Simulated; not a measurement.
# EuPtSi3 (I4mm): the volume at zero pressure, part 2 of 4

Where does the pressure of EuPtSi3 (I4mm) vanish?

DFT r²SCAN, scalar-relativistic, plane waves, PAW.

## 3. Another level, run 2

Contents of input.yaml:

```yaml
crystal:
  lattice:
    - [-2.1525345792, 2.1525345792, 4.8888420931]
    - [2.1525345792, -2.1525345792, 4.8888420931]
    - [2.1525345792, 2.1525345792, -4.8888420931]
  atoms:
    - { symbol: Eu, position: [0.5770817146, 0.5770817146, 0.0], spin: 7.0 }
    - { symbol: Si, position: [0.8385867155, 0.3385867155, 0.5] }
    - { symbol: Si, position: [0.3385867155, 0.8385867155, 0.5] }
    - { symbol: Si, position: [0.9786847212, 0.9786847212, 0.0] }
    - { symbol: Pt, position: [0.2248571332, 0.2248571332, 0.0] }
basis:
  ecutwfc: 500
  ecutrho_ratio: 4
kpoints:
  mp_grid: { grid: [14, 14, 14] }
hamiltonian:
  xc: r2scan
scf:
  occupations: { method: gaussian, width: 0.05 }
output:
  forces: true
  stress: true
  eigenvalues: true
  populations: true
magnetization:
  spin_polarized: true
relax:
  f_tol: 0.02
  max_steps: 40
  cell: { stress_tol: 0.2, fix: [volume] }
```

Launch:

```sh
dft run input.yaml --threads 4 --pin off --max-ram 10240MiB --backend cpu --events-out ev --progress --plain --runs-dir out
```

What it wrote:

```text
Warning: RAYON_NUM_THREADS=4 ignored (pool sized by the plan → 4); use --threads N
Eu: projections on atomic orbitals take those of the free atom [Kr 4d10] 4f7 5s2 5p6 5d0 6s2, of charge +0.00 (hamiltonian.pseudopotentials.projection_atoms); the dataset's partial waves leave at most 1.0e-3 of an orbital's norm unspanned inside its sphere
Engine: dft, x86_64-unknown-linux-gnu
Pseudopotentials: kind: paw
Pseudopotential: Eu, paw, valence charge 17, recommended cutoff 500 eV (meta_gga), Eu.paw
Pseudopotential: Si, paw, valence charge 4, recommended cutoff 500 eV (meta_gga), Si.paw
Pseudopotential: Pt, paw, valence charge 18, recommended cutoff 500 eV (meta_gga), Pt.paw
Functional definition: r2SCAN
  parameter k0 = 0.174
  parameter k1 = 0.065
  parameter a1 = 4.9479
  exchange = r2scan_x(k0 = k0, k1 = k1, a1 = a1)
  correlation = r2scan_c
Crystal: 5 atoms, lattice volume = 90.608 Å³
Basis set: ecut = 500 eV, 2305 PW (Γ), exchange–correlation on 180×180×180 points (64 copies of the dense FFT grid, shifted against one another)
Bands: 33, of which v1, the nominal top of the filled ones, is band 24 counted from 1 (23 counted from 0)
Symmetry: 8 space group operations
Space group: I4mm (ITA 107), of the structure as read, at distance tolerance 4.5e-5 Å
Magnetic group: BNS 107.227 (UNI 887), of the structure as read, at distance tolerance 4.5e-5 Å
k-points: 244 of 2744 (time reversal used)
Non-local potential: Eu, projectors of the file, l = 0: 3, l = 1: 2, l = 2: 2, l = 3: 3
Non-local potential: Si, projectors of the file, l = 0: 2, l = 1: 2, l = 2: 2
Non-local potential: Pt, projectors of the file, l = 0: 3, l = 1: 2, l = 2: 2, l = 3: 1
PAW form: soft (Blöchl's): semilocal exchange-correlation on the pseudo side does not see the compensation charge
PAW frozen core: Eu, regenerated for the run's functional (the file was generated under x = pbe(κ = 0.804, μ = 0.2195149727645171), c = pbe(β = 0.06672455060314922))
PAW frozen core: Si, regenerated for the run's functional (the file was generated under x = pbe(κ = 0.804, μ = 0.2195149727645171), c = pbe(β = 0.06672455060314922))
PAW frozen core: Pt, regenerated for the run's functional (the file was generated under x = pbe(κ = 0.804, μ = 0.2195149727645171), c = pbe(β = 0.06672455060314922))
PAW one-centre angular grid: Eu, 2702 points (default); XC on 160 Gauss nodes
PAW one-centre angular grid: Si, 302 points (default); XC on 160 Gauss nodes
PAW one-centre angular grid: Pt, 590 points (default); XC on 160 Gauss nodes
Initial density: superposition of atomic densities (chi_scale 0.1, normalization cell)
Starting moments: Σ|m| = 7 μB on 1 of 5 sites
Initial wavefunctions: pseudopotential atomic-orbital guess
Functional: x = r2scan, c = r2scan; τ floored in thin density (d = 2e-4 eV/Å³)
SCF iter   1: F=—  HF=-23237.683753 eV  |F-HF|=—  |Δ(HF+E_count)|=         —  Δρ=4.19e-2 (↑4.19e-2 ↓3.44e-2)  dr2=5.04e0  dr2_τ=5.13e-2  dr2_m=3.54e-1  M=6.648 μB ∫|m|=6.904 μB  β_m=1.00  ethr=3.10e-3  ⟨swp⟩=6.9  Hψ=74241  notcnv=0
Mixer restart at iter 1: flushing history
preconditioner: auto → Kerker (q_TF=auto, 2.446 Å⁻¹)  [metal: Δε(μ)=0.008 eV  Ē_g=10.571 eV  σ=0.050 eV  W_gap=0.09  n_scr=30 (ndim 8)  ℏωp=23.7 eV  f_vac=0.000  D(μ)=3.67/eV (n_scr^D=32)]
spin=Collinear: Kerker preconditioning applied to the charge; magnetization (m = ρ↑ − ρ↓) channel mixes plain (no charge-response kernel on spin).
SCF iter   2: F=—  HF=-23237.598013 eV  |F-HF|=—  |Δ(HF+E_count)|=   8.57e-2  Δρ=1.72e-2 (↑1.69e-2 ↓1.72e-2)  dr2=1.08e0  dr2_τ=2.60e-2  dr2_m=1.62e-3  M=6.554 μB ∫|m|=6.883 μB  β_m=1.00  ethr=3.10e-3  ⟨swp⟩=2.3  Hψ=31457  notcnv=0  defer=739  κ⁻¹=1.0e0(r=1)
SCF iter   3: F=—  HF=-23237.714269 eV  |F-HF|=—  |Δ(HF+E_count)|=   1.16e-1  Δρ=9.17e-3 (↑9.17e-3 ↓9.12e-3)  dr2=2.29e-1  dr2_τ=2.19e-3  dr2_m=5.17e-4  M=6.554 μB ∫|m|=6.907 μB  β_m=1.00  ethr=2.29e-3  ⟨swp⟩=2.9  Hψ=28051  notcnv=0  defer=746  κ⁻¹=6.4e-2(r=2)
SCF iter   4: F=—  HF=-23237.846364 eV  |F-HF|=—  |Δ(HF+E_count)|=   1.32e-1  Δρ=6.74e-3 (↑6.74e-3 ↓6.00e-3)  dr2=1.16e-1  dr2_τ=7.75e-4  dr2_m=7.95e-4  M=6.593 μB ∫|m|=6.943 μB  β_m=1.00  ethr=4.88e-4  ⟨swp⟩=2.7  Hψ=27369  notcnv=0  defer=940  κ⁻¹=5.4e-3(r=3)
SCF iter   5: F=—  HF=-23237.991347 eV  |F-HF|=—  |Δ(HF+E_count)|=   1.45e-1  Δρ=3.87e-3 (↑3.87e-3 ↓3.06e-3)  dr2=4.40e-2  dr2_τ=4.45e-4  dr2_m=2.57e-4  M=6.664 μB ∫|m|=6.994 μB  β_m=1.00  ethr=2.46e-4  ⟨swp⟩=3.4  Hψ=32811  notcnv=0  defer=963  κ⁻¹=7.2e-4(r=4)
SCF iter   6: F=—  HF=-23238.054067 eV  |F-HF|=—  |Δ(HF+E_count)|=   6.27e-2  Δρ=2.16e-3 (↑2.16e-3 ↓2.00e-3)  dr2=2.08e-2  dr2_τ=1.10e-4  dr2_m=8.57e-5  M=6.705 μB ∫|m|=7.011 μB  β_m=1.00  ethr=9.36e-5  ⟨swp⟩=3.4  Hψ=32907  notcnv=0  defer=973  κ⁻¹=1.9e-4(r=5)
SCF iter   7: F=—  HF=-23238.079741 eV  |F-HF|=—  |Δ(HF+E_count)|=   2.57e-2  Δρ=9.10e-4 (↑9.10e-4 ↓7.30e-4)  dr2=3.36e-3  dr2_τ=2.34e-5  dr2_m=1.01e-4  M=6.747 μB ∫|m|=7.025 μB  β_m=1.00  ethr=4.43e-5  ⟨swp⟩=3.9  Hψ=35650  notcnv=0  defer=1068  κ⁻¹=4.1e-5(r=6)
SCF iter   8: F=—  HF=-23238.079302 eV  |F-HF|=—  |Δ(HF+E_count)|=   4.39e-4  Δρ=6.33e-4 (↑6.07e-4 ↓6.33e-4)  dr2=1.14e-3  dr2_τ=1.38e-5  dr2_m=1.96e-6  M=6.757 μB ∫|m|=7.031 μB  β_m=1.00  ethr=7.15e-6  ⟨swp⟩=2.3  Hψ=29562  notcnv=0  defer=1615  κ⁻¹=2.5e-5(r=7)
SCF iter   9: F=—  HF=-23238.079644 eV  |F-HF|=—  |Δ(HF+E_count)|=   3.42e-4  Δρ=5.46e-4 (↑5.46e-4 ↓2.55e-4)  dr2=3.19e-4  dr2_τ=2.28e-6  dr2_m=3.71e-5  M=6.757 μB ∫|m|=7.031 μB  β_m=1.00  ethr=2.42e-6  ⟨swp⟩=2.4  Hψ=28007  notcnv=0  defer=1634  κ⁻¹=1.6e-5(r=8)
SCF iter  10: F=—  HF=-23238.080325 eV  |F-HF|=—  |Δ(HF+E_count)|=   6.81e-4  Δρ=2.41e-4 (↑2.41e-4 ↓1.24e-4)  dr2=8.93e-5  dr2_τ=6.19e-7  dr2_m=6.08e-6  M=6.751 μB ∫|m|=7.026 μB  β_m=1.00  ethr=6.78e-7  ⟨swp⟩=2.0  Hψ=27492  notcnv=0  defer=1647  κ⁻¹=2.2e-5(r=8)
SCF iter  11: F=—  HF=-23238.080409 eV  |F-HF|=—  |Δ(HF+E_count)|=   8.46e-5  Δρ=1.03e-4 (↑9.68e-5 ↓1.03e-4)  dr2=2.56e-5  dr2_τ=4.03e-7  dr2_m=9.60e-8  M=6.749 μB ∫|m|=7.024 μB  β_m=1.00  ethr=1.90e-7  ⟨swp⟩=2.0  Hψ=26803  notcnv=0  defer=1646  κ⁻¹=2.9e-5(r=8)
SCF iter  12: F=—  HF=-23238.080438 eV  |F-HF|=—  |Δ(HF+E_count)|=   2.81e-5  Δρ=4.27e-5 (↑4.27e-5 ↓3.05e-5)  dr2=5.76e-6  dr2_τ=3.26e-8  dr2_m=2.74e-7  M=6.749 μB ∫|m|=7.024 μB  β_m=1.00  ethr=5.44e-8  ⟨swp⟩=2.0  Hψ=28148  notcnv=0  defer=1646  κ⁻¹=5.2e-6(r=8)
SCF iter  13: F=—  HF=-23238.080441 eV  |F-HF|=—  |Δ(HF+E_count)|=   3.40e-6  Δρ=2.57e-5 (↑2.57e-5 ↓2.48e-5)  dr2=2.23e-6  dr2_τ=9.31e-9  dr2_m=1.21e-8  M=6.749 μB ∫|m|=7.023 μB  β_m=1.00  ethr=1.23e-8  ⟨swp⟩=2.0  Hψ=25619  notcnv=0  defer=1646  κ⁻¹=1.1e-5(r=8)
SCF iter  14: F=—  HF=-23238.080440 eV  |F-HF|=—  |Δ(HF+E_count)|=   6.05e-7  Δρ=1.64e-5 (↑1.64e-5 ↓8.18e-6)  dr2=3.08e-7  dr2_τ=4.44e-9  dr2_m=5.29e-8  M=6.749 μB ∫|m|=7.024 μB  β_m=1.00  ethr=4.75e-9  ⟨swp⟩=2.0  Hψ=27650  notcnv=0  defer=1646  κ⁻¹=2.5e-6(r=8)
SCF iter  15: F=—  HF=-23238.080441 eV  |F-HF|=—  |Δ(HF+E_count)|=   9.06e-7  Δρ=9.06e-6 (↑9.06e-6 ↓5.37e-6)  dr2=9.47e-8  dr2_τ=1.26e-9  dr2_m=1.26e-8  M=6.749 μB ∫|m|=7.024 μB  β_m=1.00  ethr=6.55e-10  ⟨swp⟩=2.0  Hψ=25693  notcnv=0  defer=1646  κ⁻¹=8.8e-6(r=8)
SCF iter  16: F=—  HF=-23238.080441 eV  |F-HF|=—  |Δ(HF+E_count)|=   7.40e-8  Δρ=5.83e-6 (↑5.83e-6 ↓3.63e-6)  dr2=5.24e-8  dr2_τ=4.99e-10  dr2_m=6.40e-9  M=6.749 μB ∫|m|=7.023 μB  β_m=1.00  ethr=2.02e-10  ⟨swp⟩=2.6  Hψ=27928  notcnv=0  defer=1646  κ⁻¹=7.8e-6(r=8)
SCF iter  17: F=-23238.080441 eV  HF=-23238.080441 eV  |F-HF|=4.03e-9  |Δ(HF+E_count)|=   5.63e-8  Δρ=1.91e-6 (↑1.91e-6 ↓1.77e-6)  dr2=7.94e-9  dr2_τ=1.14e-10  dr2_m=1.31e-10  M=6.749 μB ∫|m|=7.023 μB  ethr=1.12e-10  ⟨swp⟩=10.9  Hψ=84156  notcnv=0
SCF 1 converged in 17 iterations: F = -23238.080441 eV  dr2 = 7.94e-9
relax step   1: F+E_penalty+E_count = -23238.08044143 eV  Δ(F+E_penalty+E_count) = +0.000e0 eV  max|allowed force component| = 1.139e-1 eV/Å  Δτ_max = 0.0000 Å  P = -1.261 GPa  Ω = 90.608 Å³  fix = [volume]  reactions: volume -1.261 GPa  (17 SCF iters, dr2 threshold 1.00e-7 eV, accepted)
[... 16 lines left out ...]
relax step   2: F+E_penalty+E_count = -23238.08112268 eV  Δ(F+E_penalty+E_count) = -6.813e-4 eV  max|allowed force component| = 3.105e-2 eV/Å  Δτ_max = 0.0044 Å  P = -1.214 GPa  Ω = 90.608 Å³  fix = [volume]  reactions: volume -1.214 GPa  (9 SCF iters, dr2 threshold 5.00e-7 eV, accepted)
[... 13 lines left out ...]
relax step   3: F+E_penalty+E_count = -23238.08115729 eV  Δ(F+E_penalty+E_count) = -3.461e-5 eV  max|allowed force component| = 1.083e-2 eV/Å  Δτ_max = 0.0033 Å  P = -1.194 GPa  Ω = 90.608 Å³  energy of the carried Pulay correction = -2.051e-17 eV  fix = [volume]  reactions: volume -1.194 GPa  (8 SCF iters, dr2 threshold 6.03e-8 eV, accepted)
[... 13 lines left out ...]
relax step   4: F+E_penalty+E_count = -23238.08115803 eV  Δ(F+E_penalty+E_count) = -7.416e-7 eV  max|allowed force component| = 1.074e-2 eV/Å  Δτ_max = 0.0000 Å  P = -1.194 GPa  Ω = 90.608 Å³  fix = [volume]  reactions: volume -1.194 GPa  stress off target by 1.92e-2 GPa on what of the cell is left free  SCF on the basis re-selected at this cell (its energy is not comparable with the rows above)  (7 SCF iters)
basis re-selected at this cell: Δ(F+E_penalty+E_count) = -7.416e-7 eV, ΔP = -0.000 GPa vs the last step (what re-selecting the basis moved, of the pressure what is left beyond the Pulay correction that the steps carried, after the strain that the cell walked since its last selection, with what the two solves' SCF thresholds leave and, on support functions, any second-order correction that the steps lacked; it is no measure of the basis error at this ecutwfc). This SCF's stress stands 1.92e-2 GPa from its target on what of the cell is left free (relax.cell.stress_tol is 2.00e-1 GPa) and its largest allowed force component is 1.07e-2 eV/Å (relax.f_tol is 2.00e-2 eV/Å): within both
SCF converged after 7 iterations
Stability not checked: this state was not tested for a lower state beside it, because the mixer in use, unlike msr1, does not test its closes by its own steps (another_mixer; see scf.mixing.algorithm and scf.lower_state_search)
Magnetization: 6.7476 μB (26.8738 up, 20.1262 down)
Absolute magnetization: 7.0253 μB (∫|ρ↑−ρ↓|, with the PAW one-centre terms)
Spin contamination: 0.1414 ħ² per cell (⟨S²⟩ above its minimum at these occupations)
Per-site moments (μB) at R_I (Å): [(6.726407592157651, 1.3083599871000842), (-0.023075516516371734, 0.9973906907561408), (-0.02307551651637168, 0.9973906907561408), (-0.01892333039095981, 0.9957708449150482), (-0.018933927991107113, 0.9957708449150482)]
Free energy (F): -23238.081158 eV
Harris-Foulkes:  -23238.081158 eV  (|F-HF|=3.64e-9)
Internal energy: -23238.078470 eV  (E = F + TS)
E sigma→0 (E₀):  -23238.079814 eV
Entropy (-TS):   -0.002688 eV (-0.538 meV/atom)
Fermi energy:    13.251484 eV
--- Per-component energies (eV) ---
  E_band       = -238.094536
  E_kinetic    = 1118.461093
  E_local      = -4537.560125  (includes V_loc(G=0)·N_el)
  E_nonlocal   = 736.709046
  E_hartree    = 1822.099405
  E_xc         = -581.814979
  E_vxc        = -722.492036  (∫ρ·V_xc dr)
  E_paw        = -17440.416861  (= ΣΔE_a)
  E_vpaw       = -519.131888  (= ΣTr[D̂ρ^β])
  E_aug_tail   = 0.000165  (compensation charges beyond the density's cutoff)
  E_vtau       = 41.721167  (kinetic-family band-sum trace: ∫τ·v_τ [+ j·A + Jᵃ·Aᵃ] dr)
  E_ewald      = -4355.376165
  E_core_change = -0.180050  (= ΣΔE_core)
  E_smearing   = -0.002688  (= −TS)
  E_closure    = -0.000000  (closes the sum)
  Σ components = -23238.081158   (vs F -23238.081158, Δ=0.00e0)
--- Forces (eV/Å), atoms counted from 1 ---
  atom   1  Eu     0.00000000     0.00000000     0.01074207
  atom   2  Si    -0.00000000    -0.00000000    -0.00472981
  atom   3  Si     0.00000000    -0.00000000    -0.00472981
  atom   4  Si    -0.00000000     0.00000000     0.00131099
  atom   5  Pt    -0.00000000    -0.00000000    -0.00260116
  max |Σ_I F_I| component: 7.71e-6 eV/Å
--- Stress (GPa, compression-positive) ---
       -1.203882      -0.000000      -0.000000
       -0.000000      -1.203882      -0.000000
       -0.000000       0.000000      -1.175082
  P = ⅓ Tr σ = -1.1943 GPa (-11.943 kbar)
--- Band table (eV; the first three rows and the last of 488) ---
  k-point 0 ↑: bands = ["-88.2537", "-41.8665", "-41.8665", "-41.8600", "-29.3559", "-7.6045", "-7.4802", "-7.4802", "0.4713", "5.8763", "5.9449", "7.1452", "7.1452", "8.5656", "8.8526", "9.5979", "9.7871", "10.7500", "10.7500", "12.5085", "12.5085", "12.7852", "12.7852", "12.8527", "12.8973", "12.9353", "13.7463", "13.7686", "13.7686", "14.8010", "16.5469", "17.5303", "17.5303"]
[... 3 lines left out ...]
--- Relaxed structure (3 steps of the walk, 3 accepted, 1 SCFs on fresh bases) ---
  F+E_penalty+E_count = -23238.08115803 eV   max|allowed force component| = 1.074e-2 eV/Å   (the final SCF, on the basis selected at the relaxed cell)
  cell:  # Å, volume = 90.6079 Å³
    - [-2.150590244870863, 2.150590244870863, 4.897686028371582]
    - [2.150590244870863, -2.150590244870863, 4.897686028371582]
    - [2.150590244870863, 2.150590244870863, -4.897686028371582]
  atoms:
    - { symbol: Eu, position: [0.576379550139121, 0.576379550139121, -6.502871313765947e-34] }
    - { symbol: Si, position: [0.8383749877356148, 0.33837498773561486, 0.5] }
    - { symbol: Si, position: [0.33837498773561486, 0.8383749877356148, 0.5] }
    - { symbol: Si, position: [0.9791127960665607, 0.9791127960665607, -2.52550952946289e-33] }
    - { symbol: Pt, position: [0.22555467832308862, 0.22555467832308862, 2.482522296909805e-34] }
--- Löwdin populations: 5 sites ---
  site symbol       q [e]    m [muB]
     0     Eu     17.1159     6.9008
     1     Si      3.9692    -0.0451
     2     Si      3.9692    -0.0451
     3     Si      4.0318    -0.0412
     4     Pt     17.5668    -0.0201
  spilling = 0.007386 (of n_electrons = 47.000000)
```

Wall time 21 min (4 threads of AMD EPYC (Zen 3), shared host); peak memory 1.9 GiB.

The steps of the relaxation:

| step | energy from step 1 (meV/atom) | largest force component (eV/Å) | pressure (GPa) | volume (Å³/atom) |
| --- | --- | --- | --- | --- |
| 1 | 0.0 | 0.114 | -1.26 | 18.122 |
| 2 | -0.1 | 0.031 | -1.21 | 18.122 |
| 3 | -0.1 | 0.011 | -1.19 | 18.122 |
| 4 | -0.1 | 0.011 | -1.19 | 18.122 |

Step 1 is the start. Step 4 repeats the geometry before it on a plane-wave basis chosen anew for the final cell, which leaves the energy as it was.

Read off: volume 18.122 Å³/atom, pressure -1.19 GPa, a metal on this mesh, moments in the atoms' spheres Eu 6.73 μB.

(Continued in part 3 of 4.)
